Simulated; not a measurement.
**C2H6GeSe: atomisation energy, by script**

How much energy holds C2H6GeSe together? The task is an atomisation energy, for C2H6GeSe.

Program: an electronic-structure code through its Python package. Level of theory: PBE0/def2-TZVP. These are calculated values, not measurements.

### 1 The system

Bond lengths: C1–Ge2 1.879 Å, Ge2–C3 1.905 Å, C3–Se4 1.680 Å, C1–H5 1.131 Å, C1–H6 1.151 Å, C1–H7 1.145 Å, Ge2–H8 1.514 Å, Ge2–H9 1.597 Å, C3–H10 1.126 Å. Angles (14 of 15 angles, heavy atoms first): C1–Ge2–C3 108.1°, Ge2–C3–Se4 129.3°, C1–Ge2–H8 110.6°, C1–Ge2–H9 109.9°, C3–Ge2–H8 108.7°, C3–Ge2–H9 110.5°, Ge2–C1–H5 113.2°, Ge2–C1–H6 112.0°, Ge2–C1–H7 111.3°, Ge2–C3–H10 118.2°, Se4–C3–H10 112.5°, H8–Ge2–H9 109.0°, H5–C1–H6 107.1°, H5–C1–H7 107.7°.

The script holds or builds the structure itself.

### 2 The code

Input file tae_c2h6gese.py:

```python
"""Energy to split C2H6GeSe into its atoms."""

from collections import Counter

import dft as az


def energy(molecule, charge=0, unpaired=0):
    calc = (
        molecule.calculation()
        .basis(gaussian="def2-TZVP")
        .functional("PBE0")  # level of theory
    )
    if charge:
        calc = calc.charge(charge)
    if unpaired:
        calc = calc.spin("collinear", total=unpaired)
    report = calc.run(threads=1).report
    if report["published_state_doubts"]:
        print("  doubts:", report["published_state_doubts"])
    return report["free_energy_ev"]


def main() -> None:
    molecule = (
        az.Crystal.molecule()
        .atom("C", [-1.2075, 0.7311, -0.1757])
        .atom("Ge", [0.0849, -0.2955, 0.7229])
        .atom("C", [1.5282, -0.614, -0.4789])
        .atom("Se", [1.5249, -1.412, -1.9573])
        .atom("H", [-1.615, 0.2231, -1.1009])
        .atom("H", [-2.1067, 0.9792, 0.4983])
        .atom("H", [-0.784, 1.7458, -0.4939])
        .atom("H", [-0.495, -1.6275, 1.1499])
        .atom("H", [0.5963, 0.4882, 2.0169])
        .atom("H", [2.557, -0.2695, -0.1783])
    )

    # unpaired electrons of the ground-state atoms
    unpaired = {"C": 2, "Ge": 2, "Se": 2, "H": 1}
    counts = Counter(site.symbol for site in molecule.cartesian_sites)
    atom_energy = {s: energy(az.Crystal.molecule().atom(s, (0, 0, 0)), 0, unpaired[s]) for s in counts}
    whole = energy(molecule, 0, 0)
    for s, e in atom_energy.items():
        print(f"{s:2s} x{counts[s]}  {e:14.5f} eV")
    print(f"C2H6GeSe: {whole:.5f} eV")
    split = sum(counts[s] * e for s, e in atom_energy.items()) - whole
    print(f"atomisation energy (no zero-point term): {split:.3f} eV, {split / sum(counts.values()):.3f} eV an atom")


if __name__ == "__main__":
    main()
```

### 3 The run

On the command line:

```bash
$ python tae_c2h6gese.py
```

The log of the run:

```text
C  x2     -1028.73662 eV
Ge x1    -56508.66571 eV
Se x1    -65340.11807 eV
H  x6       -13.63389 eV
C2H6GeSe: -124021.56912 eV
atomisation energy (no zero-point term): 33.509 eV, 3.351 eV an atom
```

Run time: 6.1 s. Hardware: 1 thread of Intel Xeon 6975P-C (Granite Rapids), shared host; peak memory 0.54 GiB.

Lines on the test bed's own set-up are left out of the output.

### 4 Run by run

One row for each of the 5 runs:

```csv
run,system,unpaired or total moment,energy (eV),<S²>,SCF cycles,CPU time (s)
1,C,2,-1028.7366,2.00,11,0.08
2,Ge,2,-56508.6657,2.00,13,0.36
3,Se,2,-65340.1181,2.00,14,0.39
4,H,1,-13.6339,0.75,8,0.03
5,C2H6GeSe,not set,-124021.5691,0.00,18,4.9
```

Totals carry meaning only in balanced differences at one level of theory.

### 5 Summary of results

| quantity | value |
| --- | --- |
| atomisation energy, no zero point | 33.509 eV |
| runs compared | 5 |

What this shows: Zero-point motion and spin-orbit terms of the atoms are left out, and both would lower it. 33.509 eV from the electronic energies, without the zero-point term. The geometry is a force-field or estimated start, not a minimum of this method, and the basis set is short of its limit. All parts are taken at fixed geometry, without zero-point energy. The spin-orbit lowering of heavy atoms is left out.
